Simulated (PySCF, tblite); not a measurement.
**C₆H₁₆BP: geometry, infrared bands and NMR shifts**

Aim: predict the infrared bands and NMR shifts of C₆H₁₆BP (`[BH3-][P@H+](CC)C1CCC1`).

Programs: tblite 0.8.0 and PySCF 2.14.0, with density-fitted response routines of our own. Each step states its level of theory. These are calculated values for one molecule in the gas phase, unless marked as measured. Atoms are numbered from 0 throughout.

## 1. Starting geometry

24 atoms, charge 0, multiplicity 1; geometry from: force field or distance geometry start.

Bonds of the start (Å): B0–P1 1.91, P1–C2 1.82, C2–C3 1.51, P1–C4 1.80, C4–C5 1.50, C5–C6 1.52, C6–C7 1.51, C7–C4 1.52, B0–H8 1.20, B0–H9 1.18, B0–H10 1.17, P1–H11 1.40, C2–H12 1.11, C2–H13 1.09, C3–H14 1.11, C3–H15 1.09, C3–H16 1.13, C4–H17 1.10, C5–H18 1.10, C5–H19 1.12, C6–H20 1.11, C6–H21 1.10, C7–H22 1.11, C7–H23 1.11.

## 2. Relaxing the molecule with GFN2-xTB

What the job is given:

```
{"job": {"kind": "relax", "xc": "GFN2-xTB", "basis": "xTB"}, "charge": 0, "multiplicity": 1}
B      0.847200    -1.480800    -1.379700
P      0.525200     0.041400    -0.274000
C      1.950000     0.139600     0.846600
C      2.972500     1.035800     0.180600
C     -1.034200    -0.294600     0.569000
C     -1.936600     0.876600     0.824400
C     -2.741900     0.609900    -0.439600
C     -2.034000    -0.720000    -0.494900
H      0.295700    -2.411300    -0.850700
H      0.341900    -1.362600    -2.440500
H      1.984700    -1.742500    -1.400600
H      0.469000     1.143600    -1.137200
H      2.383800    -0.875600     0.909600
H      1.702200     0.472100     1.860000
H      3.628400     0.404500    -0.455600
H      2.491800     1.821600    -0.394300
H      3.646900     1.496600     0.956000
H     -0.929400    -0.997100     1.410200
H     -1.466200     1.874200     0.881000
H     -2.592500     0.638700     1.701100
H     -3.824100     0.454200    -0.267300
H     -2.509600     1.327000    -1.238200
H     -1.556400    -0.817600    -1.492700
H     -2.626200    -1.614000    -0.198800
```

The run is started by

```sh
$ OMP_NUM_THREADS=1 python probes_run.py task.json out
```

This one command runs all jobs of the session in turn.

What it wrote:

```text
step      E/eV     max force
  0    -672.26101    2.623
  1    -672.56641    1.550
  2    -672.73932    1.055
  3    -672.88239    0.906
  4    -672.98552    0.880
  5    -673.03614    0.442
  6    -673.06385    0.353
  7    -673.08835    0.365
  8    -673.12083    0.541
  9    -673.15011    0.409
 10    -673.16995    0.352
 11    -673.18501    0.374
 12    -673.20002    0.289
 13    -673.21587    0.307
 14    -673.23022    0.224
 15    -673.23935    0.206
 16    -673.24622    0.194
 17    -673.25556    0.204
 18    -673.26892    0.302
 19    -673.28579    0.385
 20    -673.30407    0.365
 21    -673.32198    0.272
 22    -673.33743    0.280
 23    -673.35103    0.335
 24    -673.36383    0.329
 25    -673.37408    0.233
 26    -673.38244    0.172
 27    -673.39016    0.257
 28    -673.39717    0.264
 29    -673.40284    0.158
 30    -673.40695    0.136
 31    -673.40981    0.103
 32    -673.41212    0.134
 33    -673.41419    0.118
 34    -673.41575    0.089
 35    -673.41699    0.091
 36    -673.41828    0.138
 37    -673.42013    0.138
 38    -673.42173    0.084
 39    -673.42301    0.060
 40    -673.42383    0.056
 41    -673.42459    0.059
 42    -673.42546    0.072
 43    -673.42630    0.073
 44    -673.42693    0.046
 45    -673.42742    0.046
 46    -673.42791    0.040
 47    -673.42842    0.057
 48    -673.42892    0.054
 49    -673.42938    0.045
 50    -673.42988    0.045
 51    -673.43049    0.064
 52    -673.43125    0.077
 53    -673.43212    0.074
 54    -673.43306    0.079
 55    -673.43408    0.089
 56    -673.43520    0.085
 57    -673.43649    0.091
 58    -673.43795    0.092
 59    -673.43945    0.098
 60    -673.44068    0.072
 61    -673.44151    0.073
 62    -673.44217    0.064
 63    -673.44284    0.076
 64    -673.44302    0.103
 65    -673.44421    0.063
 66    -673.44482    0.035
 67    -673.44531    0.036
 68    -673.44565    0.045
 69    -673.44604    0.040
 70    -673.44643    0.039
 71    -673.44681    0.038
 72    -673.44722    0.047
 73    -673.44768    0.050
 74    -673.44810    0.047
 75    -673.44840    0.040
 76    -673.44859    0.030
 77    -673.44876    0.028
 78    -673.44891    0.022
 79    -673.44902    0.022
 80    -673.44909    0.018
 81    -673.44916    0.018
 82    -673.44921    0.019
 83    -673.44927    0.016
 84    -673.44934    0.017
 85    -673.44944    0.024
 86    -673.44957    0.027
 87    -673.44975    0.033
 88    -673.44999    0.035
 89    -673.45029    0.031
 90    -673.45063    0.037
 91    -673.45097    0.038
 92    -673.45127    0.036
 93    -673.45156    0.032
 94    -673.45189    0.038
 95    -673.45223    0.046
 96    -673.45250    0.030
 97    -673.45264    0.017
 98    -673.45271    0.016
 99    -673.45278    0.023
100    -673.45287    0.024
101    -673.45296    0.017
102    -673.45303    0.020
103    -673.45310    0.016
104    -673.45320    0.021
105    -673.45331    0.020
106    -673.45345    0.026
107    -673.45358    0.029
108    -673.45372    0.027
109    -673.45387    0.025
110    -673.45407    0.032
111    -673.45429    0.034
112    -673.45451    0.029
113    -673.45469    0.026
114    -673.45482    0.023
115    -673.45493    0.019
116    -673.45502    0.017
117    -673.45511    0.019
118    -673.45518    0.018
119    -673.45526    0.018
120    -673.45533    0.020
121    -673.45540    0.015
122    -673.45545    0.017
123    -673.45549    0.018
124    -673.45555    0.015
125    -673.45561    0.019
126    -673.45565    0.014
127    -673.45568    0.012
128    -673.45571    0.012
129    -673.45574    0.009
```

Hardware: 1 thread of Arm Neoverse N1, shared host.

Step by step: (not every step is listed)

| step | energy from step 0 (eV) | largest force (eV/Å) |
| --- | --- | --- |
| 0 | 0.0000 | 2.6227 |
| 1 | -0.3054 | 1.5504 |
| 2 | -0.4783 | 1.0549 |
| 3 | -0.6214 | 0.9060 |
| 4 | -0.7245 | 0.8801 |
| 5 | -0.7751 | 0.4418 |
| 6 | -0.8028 | 0.3529 |
| 7 | -0.8273 | 0.3653 |
| 8 | -0.8598 | 0.5411 |
| 19 | -1.0248 | 0.3852 |
| 30 | -1.1459 | 0.1365 |
| 41 | -1.1636 | 0.0593 |
| 52 | -1.1702 | 0.0771 |
| 63 | -1.1818 | 0.0763 |
| 74 | -1.1871 | 0.0472 |
| 85 | -1.1884 | 0.0236 |
| 96 | -1.1915 | 0.0305 |
| 107 | -1.1926 | 0.0289 |
| 118 | -1.1942 | 0.0184 |
| 124 | -1.1945 | 0.0153 |
| 125 | -1.1946 | 0.0186 |
| 126 | -1.1946 | 0.0141 |
| 127 | -1.1947 | 0.0119 |
| 128 | -1.1947 | 0.0115 |
| 129 | -1.1947 | 0.0087 |

Distances of close pairs at the start and the end, largest changes first:

| bond | before (Å) | after (Å) | change (Å) |
| --- | --- | --- | --- |
| C4–C5 | 1.500 | 1.540 | +0.040 |
| C3–H16 | 1.126 | 1.089 | -0.038 |
| P1–C4 | 1.804 | 1.840 | +0.036 |
| C5–H19 | 1.120 | 1.089 | -0.032 |
| C6–C7 | 1.508 | 1.535 | +0.027 |
| P1–C2 | 1.815 | 1.843 | +0.027 |
| C7–H23 | 1.112 | 1.088 | -0.025 |
| B0–H10 | 1.167 | 1.191 | +0.024 |

The end geometry stands in the next job.

## 3. Infrared spectrum with GFN2-xTB

What the job is given:

```
{"job": {"kind": "ir", "xc": "GFN2-xTB", "basis": "xTB"}, "charge": 0, "multiplicity": 1}
B      1.173080    -1.714663    -1.526372
P      0.546277    -0.227060    -0.500704
C      1.660167     0.356573     0.846337
C      2.929263     0.967871     0.264600
C     -1.057530    -0.457031     0.371672
C     -1.729124     0.819847     0.910391
C     -2.758257     0.741198    -0.225524
C     -2.233154    -0.650665    -0.604165
H      1.317639    -2.568429    -0.701380
H      0.318200    -1.961448    -2.317929
H      2.195446    -1.361927    -2.026080
H      0.280949     0.997016    -1.124296
H      1.907704    -0.522757     1.449103
H      1.139415     1.074403     1.485647
H      3.429865     0.248213    -0.379725
H      2.692776     1.849598    -0.329783
H      3.615221     1.261869     1.057159
H     -0.919061    -1.263317     1.098557
H     -1.112621     1.718153     0.918404
H     -2.164943     0.686357     1.899023
H     -3.800763     0.783227     0.082071
H     -2.591703     1.484003    -1.003129
H     -1.949244    -0.779883    -1.647996
H     -2.901339    -1.461382    -0.321394
```

What it wrote:

```text
mode    cm-1     km/mol
  1      47.5      0.07
  2      52.8      2.31
  3      71.9      0.73
  4     119.5      3.34
  5     135.7      1.30
  6     154.8      2.38
  7     166.6      1.76
  8     218.1      0.22
  9     261.3      0.29
 10     286.3      1.87
 11     319.3      1.88
 12     536.3      1.13
 13     650.5     29.65
 14     669.2     16.90
 15     722.0     19.25
 16     729.0     32.87
 17     749.5     15.45
 18     783.5     10.20
 19     809.7      0.29
 20     829.6      0.95
 21     850.7     16.51
 22     871.4     90.87
 23     990.6      1.01
 24    1002.3     43.09
 25    1009.8      3.52
 26    1018.4     30.84
 27    1041.2      2.46
 28    1046.3     16.84
 29    1057.7     16.44
 30    1075.1     10.23
 31    1088.4     99.06
 32    1095.7     32.74
 33    1173.6      1.25
 34    1179.7      1.91
 35    1201.4     37.53
 36    1203.7      2.26
 37    1209.7     28.33
 38    1214.9      3.09
 39    1233.6      2.92
 40    1243.1      0.08
 41    1253.8      2.00
 42    1261.2      0.50
 43    1262.6      0.56
 44    1407.2      3.15
 45    1437.0      0.39
 46    1468.8      0.16
 47    1469.7      1.01
 48    1490.4      0.38
 49    1492.4      4.95
 50    1494.9      4.07
 51    2241.7    274.26
 52    2396.4    163.23
 53    2434.7    195.40
 54    2446.3    140.06
 55    2919.4     23.98
 56    2938.3     21.12
 57    2946.4     13.79
 58    2982.5     19.06
 59    2990.5     10.21
 60    3003.4      8.77
 61    3011.1     37.08
 62    3015.2     30.27
 63    3018.0     61.68
 64    3021.3     71.77
 65    3023.4     32.07
 66    3037.3      9.98
```

Hardware: 1 thread of Arm Neoverse N1, shared host.

The strongest bands and the atoms that carry them (share of the mass-weighted mode):

| cm⁻¹ | km/mol | atoms |
| --- | --- | --- |
| 871 | 90.9 | H11 48 % |
| 1088 | 99.1 | H8 18 %, H9 16 %, H10 15 % |
| 2242 | 274.3 | H11 97 % |
| 2396 | 163.2 | H8 91 % |
| 2435 | 195.4 | H10 66 %, H9 25 % |
| 2446 | 140.1 | H9 68 %, H10 27 % |
| 3018 | 61.7 | H21 64 %, H23 20 % |
| 3021 | 71.8 | H20 61 %, H23 25 % |

## 4. Nuclear shieldings: PBE0/pcSseg-1

The job, as its differences from that of step 3:

```diff
@@ -1,2 +1,2 @@
-{"job": {"kind": "ir", "xc": "GFN2-xTB", "basis": "xTB"}, "charge": 0, "multiplicity": 1}
+{"job": {"kind": "nmr", "xc": "PBE0", "basis": "pcSseg-1"}, "charge": 0, "multiplicity": 1}
 B      1.173080    -1.714663    -1.526372
```

With the program's defaults for keys left out, this is: GIAO PBE0/pcSseg-1 NMR shielding, non-relativistic, gas phase.

What it wrote:

```text
coarse grid: 19152 points
cycle   1  E = -603.7974390468  dE =  7.674e-01  |g| = 5.150e-01  |ddm| = 4.206e+00
cycle   2  E = -603.7983921421  dE = -9.531e-04  |g| = 5.270e-01  |ddm| = 1.174e+00
cycle   3  E = -603.8794266593  dE = -8.103e-02  |g| = 4.477e-02  |ddm| = 5.836e-01
cycle   4  E = -603.8798029835  dE = -3.763e-04  |g| = 2.012e-02  |ddm| = 6.530e-02
cycle   5  E = -603.8799132986  dE = -1.103e-04  |g| = 5.181e-03  |ddm| = 2.605e-02
cycle   6  E = -603.8799202538  dE = -6.955e-06  |g| = 1.337e-03  |ddm| = 6.901e-03
final grid: 176336 points
cycle   7  E = -603.9300282405  dE = -5.928e-05  |g| = 1.040e-02  |ddm| = 4.398e-02
cycle   8  E = -603.9300193263  dE =  8.914e-06  |g| = 1.214e-02  |ddm| = 1.866e-02
cycle   9  E = -603.9300566250  dE = -3.730e-05  |g| = 7.354e-04  |ddm| = 1.013e-02
cycle  10  E = -603.9300567656  dE = -1.406e-07  |g| = 2.177e-04  |ddm| = 1.031e-03
cycle  11  E = -603.9300567792  dE = -1.355e-08  |g| = 5.796e-05  |ddm| = 3.040e-04
cycle  12  E = -603.9300567799  dE = -7.676e-10  |g| = 2.094e-05  |ddm| = 7.755e-05
converged SCF energy = -603.9300567799

GIAO shielding tensors (ppm)
atom      isotropic    diamagn.    paramagn.     s11        s22        s33       span
  0 B      154.165     190.343     -36.178    148.231    151.840    162.425     14.194
  1 P      315.211     970.048    -654.837    259.325    320.020    366.288    106.962
  2 C      167.674     257.013     -89.339    155.554    172.259    175.208     19.654
  3 C      174.922     246.412     -71.490    164.611    172.523    187.632     23.022
  4 C      157.151     254.523     -97.372    148.518    157.559    165.377     16.859
  5 C      160.293     250.178     -89.885    144.421    155.915    180.542     36.121
  6 C      168.863     254.022     -85.158    155.515    166.300    184.775     29.260
  7 C      163.744     251.379     -87.635    149.583    158.690    182.961     33.378
  8 H       31.354      30.514       0.840     27.961     29.453     36.647      8.685
  9 H       30.948      29.998       0.950     26.852     30.404     35.588      8.737
 10 H       30.955      30.056       0.899     26.913     30.131     35.822      8.909
 11 H       27.536      33.893      -6.357     23.896     27.142     31.570      7.674
 12 H       30.409      33.661      -3.252     25.835     29.220     36.172     10.337
 13 H       29.987      34.767      -4.780     24.104     30.801     35.056     10.952
 14 H       30.064      29.149       0.915     24.392     29.983     35.817     11.425
 15 H       30.956      29.856       1.101     26.147     29.397     37.325     11.177
 16 H       30.260      27.240       3.020     25.118     27.161     38.503     13.385
 17 H       29.531      34.975      -5.444     25.188     29.550     33.855      8.668
 18 H       29.935      32.907      -2.972     25.651     29.641     34.514      8.863
 19 H       29.102      31.588      -2.486     25.510     26.960     34.835      9.325
 20 H       29.662      29.488       0.174     26.025     26.194     36.767     10.742
 21 H       29.535      31.230      -1.695     26.086     27.548     34.971      8.885
 22 H       29.562      31.697      -2.135     24.896     29.305     34.485      9.589
 23 H       29.140      31.139      -1.999     25.440     26.929     35.050      9.610
```

Wall time 77 s (1 thread of Arm Neoverse N1, shared host); peak memory 1 GiB.

Shifts follow as δ = σ(reference) − σ, with reference shieldings (ppm) from runs at the same level and on the same kind of geometry: 1H TMS 31.72, 13C TMS 186.9, 31P H3PO4 318.4, 11B BF3·OEt2 100.1. The references are single molecules in the gas phase, so shifts against H2O, NH3, PH3, H3PO4 or CFCl3 are not on the usual liquid scales and can be off by tens of ppm. Atoms listed in one row are averaged.

| atoms | environment | σ (ppm) | δ (ppm) | δ scaled to CDCl3 |
| --- | --- | --- | --- | --- |
| C4 | sp3 CH bonded to P | 157.2 | 29.8 | 27.1 |
| C5 | sp3 CH2 in a ring | 160.3 | 26.6 | 24.1 |
| C7 | sp3 CH2 in a ring | 163.7 | 23.2 | 20.7 |
| C2 | sp3 CH2 bonded to P | 167.7 | 19.3 | 16.9 |
| C6 | sp3 CH2 in a ring | 168.9 | 18.1 | 15.7 |
| C3 | methyl carbon | 174.9 | 12.0 | 9.8 |
| H11 | hydrogen on a phosphorus bonded to 2 C, B | 27.54 | 4.18 | – |
| H19 | hydrogen on an sp3 CH2 in a ring | 29.10 | 2.62 | 2.57 |
| H23 | hydrogen on an sp3 CH2 in a ring | 29.14 | 2.58 | 2.54 |
| H17 | hydrogen on an sp3 CH bonded to P | 29.53 | 2.19 | 2.17 |
| H21 | hydrogen on an sp3 CH2 in a ring | 29.53 | 2.18 | 2.16 |
| H22 | hydrogen on an sp3 CH2 in a ring | 29.56 | 2.15 | 2.14 |
| H20 | hydrogen on an sp3 CH2 in a ring | 29.66 | 2.06 | 2.04 |
| H18 | hydrogen on an sp3 CH2 in a ring | 29.94 | 1.78 | 1.78 |
| H13 | hydrogen on an sp3 CH2 bonded to P | 29.99 | 1.73 | 1.74 |
| H12 | hydrogen on an sp3 CH2 bonded to P | 30.41 | 1.31 | 1.34 |
| H14, H15, H16 | hydrogen on a methyl carbon | 30.43 | 1.29 | 1.32 |
| H8, H9, H10 | hydrogen on a boron bonded to P | 31.09 | 0.63 | – |
| B0 | boron bonded to P, 3 H | 154.2 | -54.1 | – |
| P1 | phosphorus bonded to 2 C, B, H | 315.2 | 3.2 | – |

The scaled column applies a straight-line fit of computed shieldings to shifts measured in CDCl3 (root-mean-square error 0.16 ppm for H, 1.9 ppm for C).

Charges from the same density, by scheme (e):

| atoms | Mulliken | IAO | Hirshfeld | ESP fit |
| --- | --- | --- | --- | --- |
| B0 | -0.18 | -0.68 | -0.16 | -0.34 |
| P1 | 0.34 | 0.90 | 0.35 | 0.27 |
| C2 | -0.47 | -0.44 | -0.10 | -0.05 |
| C3 | -0.28 | -0.42 | -0.11 | -0.14 |
| C4 | -0.50 | -0.31 | -0.06 | 0.14 |
| C5 | -0.16 | -0.26 | -0.07 | -0.35 |
| C6 | -0.22 | -0.27 | -0.07 | 0.08 |
| C7 | -0.16 | -0.26 | -0.07 | -0.25 |

Mayer bond orders: B0–P1 0.84, P1–C2 0.96, C2–C3 1.05, P1–C4 0.91, C4–C5 1.00, C5–C6 1.05, C6–C7 1.04, C7–C4 1.00.

Ring of atoms C4, C5, C6, C7: NICS(0) 1.0, NICS(1) 0.1, NICS(1)zz 4.4 ppm (means of both faces).

## 5. Outcome

| quantity | value |
| --- | --- |
| strongest single infrared mode (GFN2-xTB) | 2242 cm⁻¹, 274 km/mol |
| zero-point energy (GFN2-xTB) | 128.1 kcal/mol |
| 13C shifts against TMS (PBE0/pcSseg-1) | 29.8, 26.6, 23.2, 19.3, 18.1, 12.0 ppm |
| 1H shifts against TMS (PBE0/pcSseg-1, means over atoms taken as alike) | 4.18, 2.62, 2.58, 2.19, 2.18, 2.15, 2.06, 1.78, 1.73, 1.31, 1.29, 0.63 ppm |
| 11B shifts against BF3·OEt2 (PBE0/pcSseg-1) | -54.1 ppm |
| 31P shifts against H3PO4 (PBE0/pcSseg-1) | 3.2 ppm |

In words: The optimisation took 129 steps and gained 1.195 eV; among the close pairs (by a distance rule), C4–C5 changed most, from 1.500 to 1.540 Å. No mode is imaginary among the 66: a minimum at this level. The strongest single mode, at 2242 cm⁻¹, moves mainly H11. GFN2-xTB is a fitted tight-binding method: band positions and strengths are rough. Its intensities can rank the bands wrongly. At PBE0/pcSseg-1: The widest tensor belongs to P1: span 107 ppm, with a paramagnetic part of -655 ppm.
